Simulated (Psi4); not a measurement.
**GaCl (SMILES [Cl][Ga]): B3LYP/aug-cc-pVQZ (density fitting, sweep point 3)**

Aim: the vertical ionisation energy of GaCl at B3LYP/aug-cc-pVQZ (density fitting, sweep point 3), from 2 runs. 

Program for the calculation: Psi4 1.11.

## (1) The molecule

GaCl has 2 atoms, charge 0, and is taken as a singlet. SMILES: `[Cl][Ga]`. Geometry: a GFN2-xTB relaxation, a rough one for these elements and not checked as a minimum.

Bond lengths: Cl1–Ga2 2.169 Å.

## (2) A single-point energy at B3LYP/aug-cc-pVQZ (density fitting, sweep point 3)

calc.in reads:

```
memory 1600 mb

molecule {
  0 1
  Cl     0.00000000     0.00000000     0.00000000
  Ga     0.00000000     0.00000000     4.09806007
  units au
  symmetry c1
}

set {
  basis                aug-cc-pVQZ
  puream               true
  scf_type             df
  dft_radial_points    99
  dft_spherical_points 590
}

energy('b3lyp')
print_variables()
```

Started as:

```console
psi4 -i calc.in -o calc.out -n 1
```

calc.out:

```text
[...]
  Running in c1 symmetry.
[...]
  Nuclear repulsion =  128.597431711146214
[...]
  Multiplicity = 1
[...]
  Nalpha       = 24
  Nbeta        = 24
[...]
    Number of basis functions: 177
[...]
   @DF-RKS iter   1: -2383.53544283372275   -1.87400e+00   1.51706e-02 DIIS/ADIIS
[...]
   @DF-RKS iter   9: -2385.25316613436007   -1.73879e-07   5.03540e-07 DIIS
[...]
    Orbital Energies [Eh]
    ---------------------
    Doubly Occupied:
       1A   -372.584759     2A   -101.533844     3A    -45.943992
       4A    -40.696207     5A    -40.696207     6A    -40.694105
       7A     -9.438971     8A     -7.197703     9A     -7.195917
      10A     -7.195917    11A     -5.513750    12A     -3.796568
      13A     -3.796568    14A     -3.790946    15A     -0.857558
      16A     -0.850465    17A     -0.850465    18A     -0.846302
      19A     -0.846302    20A     -0.785034    21A     -0.419060
      22A     -0.321156    23A     -0.321156    24A     -0.268616
[...]
  @DF-RKS Final Energy: -2385.25316613436007
   => Energetics <=
    Nuclear Repulsion Energy =            128.5974317111462142
    One-Electron Energy =               -3576.1839410736497484
    Two-Electron Energy =                1145.5003171067025960
    DFT Exchange-Correlation Energy =     -83.1669738785590482
    Empirical Dispersion Energy =           0.0000000000000000
    VV10 Nonlocal Energy =                  0.0000000000000000
    Total Energy =                      -2385.2531661343596170
[...]
 Multipole Moments:
 ------------------------------------------------------------------------------------
     Multipole            Electronic (a.u.)      Nuclear  (a.u.)        Total (a.u.)
 ------------------------------------------------------------------------------------
 L = 1.  Multiply by 2.5417464519 to convert [e a0] to [Debye]
 Dipole X            :          0.0000000            0.0000000            0.0000000
 Dipole Y            :          0.0000000            0.0000000            0.0000000
 Dipole Z            :          4.3051897           -3.4592921            0.8458977
 Magnitude           :                                                    0.8458977
[...]
```

It took 15 s on 1 thread of Intel Xeon Platinum 8375C at 2.90GHz (Ice Lake), shared host; peak memory 1.2 GiB.

## (3) The doublet cation at the same level

calc.in reads:

```
memory 1600 mb

molecule {
  1 2
  Cl     0.00000000     0.00000000     0.00000000
  Ga     0.00000000     0.00000000     4.09806007
  units bohr
  symmetry c1
}

set reference uks
set puream true
set scf_type df
set dft_radial_points 99
set dft_spherical_points 590
set maxiter 150

energy("b3lyp/aug-cc-pVQZ")
print_variables()
```

Started as:

```console
psi4 -i calc.in -o calc.out -n 1
```

calc.out:

```text
[...]
  Running in c1 symmetry.
[...]
  Nuclear repulsion =  128.597431711146214
[...]
  Multiplicity = 2
[...]
  Nalpha       = 24
  Nbeta        = 23
[...]
    Number of basis functions: 177
[...]
   @DF-UKS iter   1: -2383.06366809911378   -1.40222e+00   1.52430e-02 ADIIS/DIIS
[...]
   @DF-UKS iter  10: -2384.88978883463687   -3.97912e-07   8.10211e-07 DIIS
[...]
   @S^2 Observed:                7.551142612E-01
[...]
    Orbital Energies [Eh]
    ---------------------
    Alpha Occupied:
       1A   -372.895606     2A   -101.817328     3A    -46.251728
       4A    -41.003997     5A    -41.003997     6A    -41.002502
       7A     -9.718300     8A     -7.485337     9A     -7.472624
      10A     -7.472623    11A     -5.823870    12A     -4.106220
      13A     -4.106219    14A     -4.101784    15A     -1.164273
      16A     -1.159058    17A     -1.159058    18A     -1.155959
      19A     -1.155959    20A     -1.058518    21A     -0.696011
      22A     -0.570915    23A     -0.570911    24A     -0.556598
    Alpha Virtual:
      25A     -0.314002    26A     -0.314002    27A     -0.215689
[...]
  @DF-UKS Final Energy: -2384.88978883463687
   => Energetics <=
    Nuclear Repulsion Energy =            128.5974317111462142
    One-Electron Energy =               -3562.1612434340627260
    Two-Electron Energy =                1131.6108388514453509
    DFT Exchange-Correlation Energy =     -82.9368159631659978
    Empirical Dispersion Energy =           0.0000000000000000
    VV10 Nonlocal Energy =                  0.0000000000000000
    Total Energy =                      -2384.8897888346368745
[...]
 Multipole Moments:
 ------------------------------------------------------------------------------------
     Multipole            Electronic (a.u.)      Nuclear  (a.u.)        Total (a.u.)
 ------------------------------------------------------------------------------------
 L = 1.  Multiply by 2.5417464519 to convert [e a0] to [Debye]
 Dipole X            :         -0.0000000            0.0000000           -0.0000000
 Dipole Y            :         -0.0000000            0.0000000           -0.0000000
 Dipole Z            :          4.6331681           -3.4592921            1.1738761
 Magnitude           :                                                    1.1738761
[...]
```

Wall time 22 s (1 thread of Intel Xeon Platinum 8375C at 2.90GHz (Ice Lake), shared host); peak memory 1.2 GiB.

## (4) Summary of results

Level: B3LYP/aug-cc-pVQZ (density fitting, sweep point 3).

| quantity | value |
| --- | --- |
| singlet GaCl: total energy | -2385.25317 Eh |
| singlet GaCl: dipole moment | 2.15 D |
| singlet GaCl: HOMO energy | -7.31 eV |
| singlet GaCl: LUMO energy | -1.90 eV |
| singlet GaCl: HOMO–LUMO gap | 5.41 eV |
| doublet cation: total energy | -2384.88979 Eh |
| doublet cation: HOMO energy (highest over α and β) | -15.15 eV |
| doublet cation: LUMO energy (lowest over α and β) | -12.52 eV |
| doublet cation: ⟨S²⟩ | 0.755 |
| vertical ionisation energy (to the doublet cation) | 9.888 eV |

What this shows: The vertical ionisation energy comes to 9.89 eV (954 kJ/mol). −ε(HOMO) before ionisation, 7.31 eV, is 2.58 eV below this ionisation energy.
